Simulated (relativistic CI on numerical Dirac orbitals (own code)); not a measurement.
**Ions with 30 electrons, Rf⁷⁴⁺ to Mt⁷⁹⁺: levels along an isoelectronic sequence**

Aim: follow the lowest levels of 30-electron ions as the nuclear charge grows, with one list of configurations.

The numbers are computed with relativistic CI on numerical Dirac orbitals (own code) version 2 (Dirac-Coulomb-Breit CI, KLI orbitals optimised for each configuration, model QED (radiative potential, 1s self-energy scaled to tabulated hydrogen-like ionisation energies)), except any that are marked as measured or tabulated.

### Step 1. What is computed

```
electrons      : 30
ions           : Rf⁷⁴⁺, Db⁷⁵⁺, Sg⁷⁶⁺, Bh⁷⁷⁺, Hs⁷⁸⁺, Mt⁷⁹⁺
configurations : [Ar] 3d10 4s2; [Ar] 3d10 4s 4p; [Ar] 3d10 4p2; [Ar] 3d10 4s 4d; [Ar] 3d10 4d2; [Ar] 3d10 4s 4f; [Ar] 3d10 4p 4d
```

### Step 2. Rf⁷⁴⁺ (Z = 104)

Settings of the run:

```ini
atom Rf  Z=104  charge=74  electrons=30
nucleus A=267  rms_radius_fm=5.9532
hamiltonian dirac-coulomb  breit=on  qed=on  c_scale=1
orbitals kli  potential=per-configuration
slater_scale 1
correlation none
mixing on
configurations
  [Ar] 3d10 4s2
  [Ar] 3d10 4s 4p
  [Ar] 3d10 4p2
  [Ar] 3d10 4s 4d
  [Ar] 3d10 4d2
  [Ar] 3d10 4s 4f
  [Ar] 3d10 4p 4d
end
```

The program writes no log. Results of the run, from its result record (rounded, main fields):

```text
{
  "status": "converged",
  "levels [i, E_cm, J2, conf, term, w_term, jj, w_jj, g, tau_s]": [
    [0, 0, 0, "4s2", "1S", 0.9961, "closed", 0.9961, "-", "-"],
    [1, 1327771.8, 0, "4s 4p", "3P*", 0.9999, "4s 4p1/2", 0.9999, "-", "-"],
    [2, 1439386.9, 2, "4s 4p", "3P*", 0.695, "4s 4p1/2", 0.9986, 1.329, 1.731e-11],
    [3, 3013493, 0, "4p2", "3P", 0.6747, "4p1/2^2", 0.996, "-", 3.346e-12],
    [4, 6426158.3, 4, "4s 4p", "3P*", 0.9995, "4s 4p3/2", 0.9995, 1.487, 7.36e-10],
    [5, 6647030.6, 2, "4s 4p", "1P*", 0.6931, "4s 4p3/2", 0.9971, 1.142, 6.457e-14],
    [6, 8014010.5, 2, "4p2", "3P", 0.9997, "4p1/2 4p3/2", 0.9997, 1.489, 8.608e-14],
    [7, 8029558.2, 4, "4p2", "1D", 0.6329, "4p1/2 4p3/2", 0.9534, 1.148, 1.5e-13],
    [8, 8602724.6, 2, "4s 4d", "3D", 1, "4s 4d3/2", 1, 0.4876, 7.107e-14],
    [9, 8680405.4, 4, "4s 4d", "3D", 0.676, "4s 4d3/2", 0.9534, 1.106, 5.416e-14],
    [10, 9575751, 6, "4s 4d", "3D", 1, "4s 4d5/2", 1, 1.321, 6.57e-13],
    [11, 9689977.6, 4, "4s 4d", "1D", 0.6733, "4s 4d5/2", 0.9805, 1.046, 4.887e-13],
    [12, 9997917.7, 4, "4p 4d", "3F*", 0.7501, "4p1/2 4d3/2", 0.9982, 0.7495, 5.822e-12],
    [13, 10241808, 2, "4p 4d", "3D*", 0.5107, "4p1/2 4d3/2", 0.998, 0.8188, 5.32e-14],
    [14, 11104545, 4, "4p 4d", "3P*", 0.4788, "4p1/2 4d5/2", 0.9991, 1.277, 6.101e-13],
    [15, 11113769, 6, "4p 4d", "3F*", 0.4689, "4p1/2 4d5/2", 0.9788, 1.098, 7.582e-13],
    [16, 11779438, 4, "4s 4f", "3F*", 0.9977, "4s 4f5/2", 0.9977, 0.6565, 8.236e-13],
    [17, 11799985, 6, "4s 4f", "3F*", 0.6908, "4s 4f5/2", 0.9811, 1.046, 1e-12],
    [18, 12078541, 8, "4s 4f", "3F*", 0.9996, "4s 4f7/2", 0.9996, 1.239, 1.785e-12],
    [19, 12147441, 6, "4s 4f", "1F*", 0.6732, "4s 4f7/2", 0.9663, 1.019, 1.48e-12],
    "... 19 more rows left out ..."
  ],
  "lines, the strongest and those to the lowest levels [upper, lower, type, S_au, A_per_s, branching]": [
    [4, 1, "E2", 0.001784, 1.377e+08, 0.1013],
    [4, 2, "M1", 1.528, 1.022e+09, 0.7525],
    [4, 2, "E2", 0.00282, 1.948e+08, 0.1434],
    [9, 2, "E1", 0.1197, 1.841e+13, 0.9972],
    [25, 7, "E1", 0.08179, 8.962e+12, 0.3573],
    [25, 9, "E1", 0.1918, 1.584e+13, 0.6316],
    [26, 10, "E1", 0.1806, 1.115e+13, 0.9991],
    [30, 12, "E1", 0.09005, 1.423e+13, 0.5169],
    [30, 13, "E1", 0.0919, 1.311e+13, 0.4765],
    [34, 15, "E1", 0.146, 1.237e+13, 0.8798]
  ],
  "n_levels_all": 39,
  "total_energy [Ha]": -33268.064566,
  "configurations [conf, odd, states, E_av_cm, breit_Ha, qed_Ha, corr_Ha]": [
    ["4s2", 0, 1, 16620, 54.83, 42.56, "-"],
    ["4s 4p", 1, 12, 4.81506e+06, 54.84, 42.37, "-"],
    ["4p2", 0, 15, 9.7588e+06, 54.87, 42.19, "-"],
    ["4s 4d", 0, 20, 9.22605e+06, 54.68, 42.33, "-"],
    ["4d2", 0, 45, 1.84989e+07, 54.54, 42.1, "-"],
    ["4s 4f", 1, 28, 1.19704e+07, 54.58, 42.32, "-"],
    ["4p 4d", 1, 60, 1.41075e+07, 54.7, 42.15, "-"]
  ]
}
```

Wall time 0.38 s (1 thread, shared host).

### Step 3. Db⁷⁵⁺ (Z = 105)

The settings differ from step 2 so:

```diff
@@ -1,3 +1,3 @@
-atom Rf  Z=104  charge=74  electrons=30
-nucleus A=267  rms_radius_fm=5.9532
+atom Db  Z=105  charge=75  electrons=30
+nucleus A=268  rms_radius_fm=5.9599
 hamiltonian dirac-coulomb  breit=on  qed=on  c_scale=1
```

Main fields:

```text
{
  "status": "converged",
  "levels [i, E_cm, J2, conf, term, w_term, jj, w_jj, g, tau_s]": [
    [0, 0, 0, "4s2", "1S", 0.9961, "closed", 0.9961, "-", "-"],
    [1, 1351099.2, 0, "4s 4p", "3P*", 0.9999, "4s 4p1/2", 0.9999, "-", "-"],
    [2, 1464613.9, 2, "4s 4p", "3P*", 0.6939, "4s 4p1/2", 0.9987, 1.328, 1.689e-11],
    [3, 3065797.1, 0, "4p2", "3P", 0.6742, "4p1/2^2", 0.9961, "-", 3.276e-12],
    [4, 6736259.7, 4, "4s 4p", "3P*", 0.9996, "4s 4p3/2", 0.9996, 1.486, 6.196e-10],
    [5, 6959312.5, 2, "4s 4p", "1P*", 0.692, "4s 4p3/2", 0.9972, 1.142, 5.807e-14],
    [6, 8351062.5, 2, "4p2", "3P", 0.9998, "4p1/2 4p3/2", 0.9998, 1.489, 7.743e-14],
    [7, 8366679.8, 4, "4p2", "1D", 0.633, "4p1/2 4p3/2", 0.9533, 1.147, 1.349e-13],
    [8, 8944164.9, 2, "4s 4d", "3D", 1, "4s 4d3/2", 1, 0.4873, 6.441e-14],
    [9, 9023352.9, 4, "4s 4d", "3D", 0.6729, "4s 4d3/2", 0.9535, 1.105, 4.892e-14],
    [10, 9964523.6, 6, "4s 4d", "3D", 1, "4s 4d5/2", 1, 1.321, 6.254e-13],
    [11, 10079960, 4, "4s 4d", "1D", 0.6712, "4s 4d5/2", 0.9815, 1.046, 4.643e-13],
    [12, 10363977, 4, "4p 4d", "3F*", 0.75, "4p1/2 4d3/2", 0.9983, 0.7492, 5.684e-12],
    [13, 10611102, 2, "4p 4d", "3D*", 0.5102, "4p1/2 4d3/2", 0.9981, 0.8187, 4.824e-14],
    "... 25 more rows left out ..."
  ],
  "n_levels_all": 39,
  "total_energy [Ha]": -34072.830905,
  "configurations [conf, odd, states, E_av_cm, breit_Ha, qed_Ha, corr_Ha]": [
    ["4s2", 0, 1, 16642.5, 56.83, 44.17, "-"],
    ["4s 4p", 1, 12, 5.03055e+06, 56.85, 43.99, "-"],
    ["4p2", 0, 15, 1.01916e+07, 56.87, 43.8, "-"],
    ["4s 4d", 0, 20, 9.59642e+06, 56.68, 43.94, "-"],
    ["4d2", 0, 45, 1.92407e+07, 56.53, 43.7, "-"],
    ["4s 4f", 1, 28, 1.23968e+07, 56.58, 43.93, "-"],
    ["4p 4d", 1, 60, 1.46945e+07, 56.7, 43.75, "-"]
  ]
}
```

Wall time 0.38 s (1 thread, shared host).

### Step 4. Sg⁷⁶⁺ (Z = 106)

The settings differ from step 3 so:

```diff
@@ -1,3 +1,3 @@
-atom Db  Z=105  charge=75  electrons=30
-nucleus A=268  rms_radius_fm=5.9599
+atom Sg  Z=106  charge=76  electrons=30
+nucleus A=269  rms_radius_fm=5.9666
 hamiltonian dirac-coulomb  breit=on  qed=on  c_scale=1
```

Main fields:

```text
{
  "status": "converged",
  "levels [i, E_cm, J2, conf, term, w_term, jj, w_jj, g, tau_s]": [
    [0, 0, 0, "4s2", "1S", 0.9961, "closed", 0.9961, "-", "-"],
    [1, 1374203.9, 0, "4s 4p", "3P*", 0.9999, "4s 4p1/2", 0.9999, "-", "-"],
    [2, 1489632.6, 2, "4s 4p", "3P*", 0.6928, "4s 4p1/2", 0.9988, 1.327, 1.65e-11],
    [3, 3117719.2, 0, "4p2", "3P", 0.6738, "4p1/2^2", 0.9961, "-", 3.212e-12],
    [4, 7061062.6, 4, "4s 4p", "3P*", 0.9996, "4s 4p3/2", 0.9996, 1.486, 5.218e-10],
    [5, 7286244.3, 2, "4s 4p", "1P*", 0.691, "4s 4p3/2", 0.9973, 1.142, 5.223e-14],
    [6, 8702593.2, 2, "4p2", "3P", 0.9998, "4p1/2 4p3/2", 0.9998, 1.489, 6.964e-14],
    [7, 8718286.3, 4, "4p2", "1D", 0.6331, "4p1/2 4p3/2", 0.9533, 1.147, 1.213e-13],
    [8, 9300408.6, 2, "4s 4d", "3D", 1, "4s 4d3/2", 1, 0.4871, 5.835e-14],
    [9, 9381076.1, 4, "4s 4d", "3D", 0.67, "4s 4d3/2", 0.9537, 1.104, 4.418e-14],
    [10, 10369865, 6, "4s 4d", "3D", 1, "4s 4d5/2", 1, 1.32, 5.952e-13],
    [11, 10486494, 4, "4s 4d", "1D", 0.669, "4s 4d5/2", 0.9825, 1.046, 4.41e-13],
    [12, 10744644, 4, "4p 4d", "3F*", 0.7498, "4p1/2 4d3/2", 0.9984, 0.7489, 5.552e-12],
    [13, 10994991, 2, "4p 4d", "3D*", 0.5098, "4p1/2 4d3/2", 0.9981, 0.8186, 4.372e-14],
    "... 25 more rows left out ..."
  ],
  "n_levels_all": 39,
  "total_energy [Ha]": -34893.053978,
  "configurations [conf, odd, states, E_av_cm, breit_Ha, qed_Ha, corr_Ha]": [
    ["4s2", 0, 1, 16669.7, 58.91, 45.83, "-"],
    ["4s 4p", 1, 12, 5.25576e+06, 58.92, 45.64, "-"],
    ["4p2", 0, 15, 1.06439e+07, 58.94, 45.45, "-"],
    ["4s 4d", 0, 20, 9.98264e+06, 58.75, 45.59, "-"],
    ["4d2", 0, 45, 2.00143e+07, 58.59, 45.34, "-"],
    ["4s 4f", 1, 28, 1.28401e+07, 58.64, 45.58, "-"],
    ["4p 4d", 1, 60, 1.53071e+07, 58.77, 45.39, "-"]
  ]
}
```

Run time: 0.38 s. Hardware: 1 thread, shared host.

### Step 5. Bh⁷⁷⁺ (Z = 107)

The settings differ from step 4 so:

```diff
@@ -1,3 +1,3 @@
-atom Sg  Z=106  charge=76  electrons=30
-nucleus A=269  rms_radius_fm=5.9666
+atom Bh  Z=107  charge=77  electrons=30
+nucleus A=270  rms_radius_fm=5.9733
 hamiltonian dirac-coulomb  breit=on  qed=on  c_scale=1
```

Main fields:

```text
{
  "status": "converged",
  "levels [i, E_cm, J2, conf, term, w_term, jj, w_jj, g, tau_s]": [
    [0, 0, 0, "4s2", "1S", 0.9962, "closed", 0.9962, "-", "-"],
    [1, 1396991.1, 0, "4s 4p", "3P*", 0.9999, "4s 4p1/2", 0.9999, "-", "-"],
    [2, 1514348.8, 2, "4s 4p", "3P*", 0.6917, "4s 4p1/2", 0.9989, 1.325, 1.614e-11],
    [3, 3169072.4, 0, "4p2", "3P", 0.6734, "4p1/2^2", 0.9961, "-", 3.152e-12],
    [4, 7401293.4, 4, "4s 4p", "3P*", 0.9996, "4s 4p3/2", 0.9996, 1.485, 4.396e-10],
    [5, 7628547.4, 2, "4s 4p", "1P*", 0.69, "4s 4p3/2", 0.9974, 1.143, 4.697e-14],
    [6, 9069232, 2, "4p2", "3P", 0.9998, "4p1/2 4p3/2", 0.9998, 1.489, 6.263e-14],
    [7, 9085011.4, 4, "4p2", "1D", 0.6332, "4p1/2 4p3/2", 0.9534, 1.147, 1.091e-13],
    [8, 9672179.2, 2, "4s 4d", "3D", 1, "4s 4d3/2", 1, 0.4868, 5.284e-14],
    [9, 9754293.1, 4, "4s 4d", "3D", 0.6671, "4s 4d3/2", 0.954, 1.103, 3.99e-14],
    [10, 10792546, 6, "4s 4d", "3D", 1, "4s 4d5/2", 1, 1.32, 5.664e-13],
    [11, 10910350, 4, "4s 4d", "1D", 0.667, "4s 4d5/2", 0.9834, 1.046, 4.189e-13],
    [12, 11140549, 4, "4p 4d", "3F*", 0.7497, "4p1/2 4d3/2", 0.9984, 0.7487, 5.425e-12],
    [13, 11394102, 2, "4p 4d", "3D*", 0.5093, "4p1/2 4d3/2", 0.9982, 0.8185, 3.96e-14],
    "... 25 more rows left out ..."
  ],
  "n_levels_all": 39,
  "total_energy [Ha]": -35729.177953,
  "configurations [conf, odd, states, E_av_cm, breit_Ha, qed_Ha, corr_Ha]": [
    ["4s2", 0, 1, 16702.3, 61.05, 47.53, "-"],
    ["4s 4p", 1, 12, 5.49113e+06, 61.06, 47.33, "-"],
    ["4p2", 0, 15, 1.11165e+07, 61.08, 47.13, "-"],
    ["4s 4d", 0, 20, 1.03855e+07, 60.88, 47.27, "-"],
    ["4d2", 0, 45, 2.08211e+07, 60.71, 47.02, "-"],
    ["4s 4f", 1, 28, 1.33011e+07, 60.77, 47.27, "-"],
    ["4p 4d", 1, 60, 1.59465e+07, 60.9, 47.07, "-"]
  ]
}
```

Wall time 0.38 s (1 thread, shared host).

### Step 6. Hs⁷⁸⁺ (Z = 108)

The settings differ from step 5 so:

```diff
@@ -1,3 +1,3 @@
-atom Bh  Z=107  charge=77  electrons=30
-nucleus A=270  rms_radius_fm=5.9733
+atom Hs  Z=108  charge=78  electrons=30
+nucleus A=269  rms_radius_fm=5.9666
 hamiltonian dirac-coulomb  breit=on  qed=on  c_scale=1
```

Main fields:

```text
{
  "status": "converged",
  "levels [i, E_cm, J2, conf, term, w_term, jj, w_jj, g, tau_s]": [
    [0, 0, 0, "4s2", "1S", 0.9962, "closed", 0.9962, "-", "-"],
    [1, 1419673, 0, "4s 4p", "3P*", 0.9999, "4s 4p1/2", 0.9999, "-", "-"],
    [2, 1538976.5, 2, "4s 4p", "3P*", 0.6907, "4s 4p1/2", 0.9989, 1.324, 1.581e-11],
    [3, 3220286.8, 0, "4p2", "3P", 0.673, "4p1/2^2", 0.9962, "-", 3.096e-12],
    [4, 7758123.5, 4, "4s 4p", "3P*", 0.9996, "4s 4p3/2", 0.9996, 1.485, 3.705e-10],
    [5, 7987386.1, 2, "4s 4p", "1P*", 0.689, "4s 4p3/2", 0.9975, 1.143, 4.224e-14],
    [6, 9452362.7, 2, "4p2", "3P", 0.9998, "4p1/2 4p3/2", 0.9998, 1.488, 5.632e-14],
    [7, 9468228.6, 4, "4p2", "1D", 0.6334, "4p1/2 4p3/2", 0.9535, 1.146, 9.801e-14],
    [8, 10060643, 2, "4s 4d", "3D", 1, "4s 4d3/2", 1, 0.4865, 4.782e-14],
    [9, 10144175, 4, "4s 4d", "3D", 0.6643, "4s 4d3/2", 0.9542, 1.103, 3.602e-14],
    [10, 11233781, 6, "4s 4d", "3D", 1, "4s 4d5/2", 1, 1.32, 5.389e-13],
    [11, 11352745, 4, "4s 4d", "1D", 0.665, "4s 4d5/2", 0.9843, 1.045, 3.979e-13],
    [12, 11553076, 4, "4p 4d", "3F*", 0.7496, "4p1/2 4d3/2", 0.9985, 0.7484, 5.301e-12],
    [13, 11809815, 2, "4p 4d", "3D*", 0.5089, "4p1/2 4d3/2", 0.9982, 0.8183, 3.585e-14],
    "... 25 more rows left out ..."
  ],
  "n_levels_all": 39,
  "total_energy [Ha]": -36581.94356,
  "configurations [conf, odd, states, E_av_cm, breit_Ha, qed_Ha, corr_Ha]": [
    ["4s2", 0, 1, 16739, 63.26, 49.27, "-"],
    ["4s 4p", 1, 12, 5.73752e+06, 63.28, 49.06, "-"],
    ["4p2", 0, 15, 1.16112e+07, 63.3, 48.85, "-"],
    ["4s 4d", 0, 20, 1.08061e+07, 63.08, 49, "-"],
    ["4d2", 0, 45, 2.16635e+07, 62.91, 48.74, "-"],
    ["4s 4f", 1, 28, 1.37809e+07, 62.97, 48.99, "-"],
    ["4p 4d", 1, 60, 1.66147e+07, 63.1, 48.79, "-"]
  ]
}
```

Wall time 0.38 s (1 thread, shared host).

### Step 7. Mt⁷⁹⁺ (Z = 109)

The settings differ from step 6 so:

```diff
@@ -1,3 +1,3 @@
-atom Hs  Z=108  charge=78  electrons=30
-nucleus A=269  rms_radius_fm=5.9666
+atom Mt  Z=109  charge=79  electrons=30
+nucleus A=277  rms_radius_fm=6.0196
 hamiltonian dirac-coulomb  breit=on  qed=on  c_scale=1
```

Main fields:

```text
{
  "status": "converged",
  "levels [i, E_cm, J2, conf, term, w_term, jj, w_jj, g, tau_s]": [
    [0, 0, 0, "4s2", "1S", 0.9962, "closed", 0.9962, "-", "-"],
    [1, 1440271.1, 0, "4s 4p", "3P*", 0.9999, "4s 4p1/2", 0.9999, "-", "-"],
    [2, 1561531.2, 2, "4s 4p", "3P*", 0.6898, "4s 4p1/2", 0.999, 1.323, 1.556e-11],
    [3, 3267390.5, 0, "4p2", "3P", 0.6726, "4p1/2^2", 0.9962, "-", 3.054e-12],
    [4, 8130031, 4, "4s 4p", "3P*", 0.9996, "4s 4p3/2", 0.9996, 1.485, 3.124e-10],
    [5, 8361240.8, 2, "4s 4p", "1P*", 0.6881, "4s 4p3/2", 0.9976, 1.143, 3.801e-14],
    [6, 9848465.7, 2, "4p2", "3P", 0.9998, "4p1/2 4p3/2", 0.9998, 1.488, 5.068e-14],
    [7, 9864509.7, 4, "4p2", "1D", 0.6337, "4p1/2 4p3/2", 0.9539, 1.146, 8.796e-14],
    [8, 10464285, 2, "4s 4d", "3D", 1, "4s 4d3/2", 1, 0.4862, 4.326e-14],
    [9, 10549131, 4, "4s 4d", "3D", 0.6617, "4s 4d3/2", 0.9547, 1.102, 3.254e-14],
    [10, 11692113, 6, "4s 4d", "3D", 1, "4s 4d5/2", 1, 1.319, 5.126e-13],
    [11, 11812199, 4, "4s 4d", "1D", 0.6631, "4s 4d5/2", 0.9851, 1.045, 3.78e-13],
    [12, 11978714, 4, "4p 4d", "3F*", 0.7495, "4p1/2 4d3/2", 0.9985, 0.7481, 5.191e-12],
    [13, 12238612, 2, "4p 4d", "3D*", 0.5085, "4p1/2 4d3/2", 0.9982, 0.8182, 3.245e-14],
    "... 25 more rows left out ..."
  ],
  "n_levels_all": 39,
  "total_energy [Ha]": -37450.299702,
  "configurations [conf, odd, states, E_av_cm, breit_Ha, qed_Ha, corr_Ha]": [
    ["4s2", 0, 1, 16794.4, 65.55, 51.02, "-"],
    ["4s 4p", 1, 12, 5.99326e+06, 65.56, 50.8, "-"],
    ["4p2", 0, 15, 1.21245e+07, 65.57, 50.59, "-"],
    ["4s 4d", 0, 20, 1.12431e+07, 65.36, 50.74, "-"],
    ["4d2", 0, 45, 2.25386e+07, 65.17, 50.47, "-"],
    ["4s 4f", 1, 28, 1.42781e+07, 65.24, 50.74, "-"],
    ["4p 4d", 1, 60, 1.73086e+07, 65.37, 50.53, "-"]
  ]
}
```

Run time: 0.38 s. Hardware: 1 thread, shared host.

### Step 8. Along the sequence

| ion | lowest level | LS (%) | jj (%) | excitation 1 (eV) | excitation 2 (eV) | excitation 3 (eV) |
| --- | --- | --- | --- | --- | --- | --- |
| Rf⁷⁴⁺ | 4s2 1S0 | 100 | 100 | 164.62 | 178.46 | 373.63 |
| Db⁷⁵⁺ | 4s2 1S0 | 100 | 100 | 167.51 | 181.59 | 380.11 |
| Sg⁷⁶⁺ | 4s2 1S0 | 100 | 100 | 170.38 | 184.69 | 386.55 |
| Bh⁷⁷⁺ | 4s2 1S0 | 100 | 100 | 173.20 | 187.76 | 392.91 |
| Hs⁷⁸⁺ | 4s2 1S0 | 100 | 100 | 176.02 | 190.81 | 399.26 |
| Mt⁷⁹⁺ | 4s2 1S0 | 100 | 100 | 178.57 | 193.61 | 405.10 |

Levels followed by label (eV):

| Z | 4s2 1S0 | 4s 4p 3P°0 | 4s 4p [4s 4p1/2] J=1° | 4p2 [4p1/2^2] J=0 | 4s 4p 3P°2 | 4s 4p [4s 4p3/2] J=1° |
| --- | --- | --- | --- | --- | --- | --- |
| 104 | 0.00 | 164.62 | 178.46 | 373.63 | 796.74 | 824.13 |
| 105 | 0.00 | 167.51 | 181.59 | 380.11 | 835.19 | 862.84 |
| 106 | 0.00 | 170.38 | 184.69 | 386.55 | 875.46 | 903.38 |
| 107 | 0.00 | 173.20 | 187.76 | 392.91 | 917.64 | 945.82 |
| 108 | 0.00 | 176.02 | 190.81 | 399.26 | 961.88 | 990.31 |
| 109 | 0.00 | 178.57 | 193.61 | 405.10 | 1008.00 | 1036.66 |

### Step 9. Summary of results

| quantity | value |
| --- | --- |
| lowest level, first ion | 4s2 1S0 |
| lowest level, last ion | 4s2 1S0 |
| changes of the lowest level | none |
| interval 3P°0 to 3P°2 | 5.098e+06 to 6.690e+06 cm⁻¹ |
| mean jj purity of the low levels | 99 % |

In words: The lowest level stays 4s2 1S0 throughout. Over these ions the splitting within 4s 4p 3P° follows Z^5.8, steeper than the fourth power of a bare nucleus: screening and higher orders in (Zα)² of the Dirac splitting both add to it. Only the listed configurations are in the model.
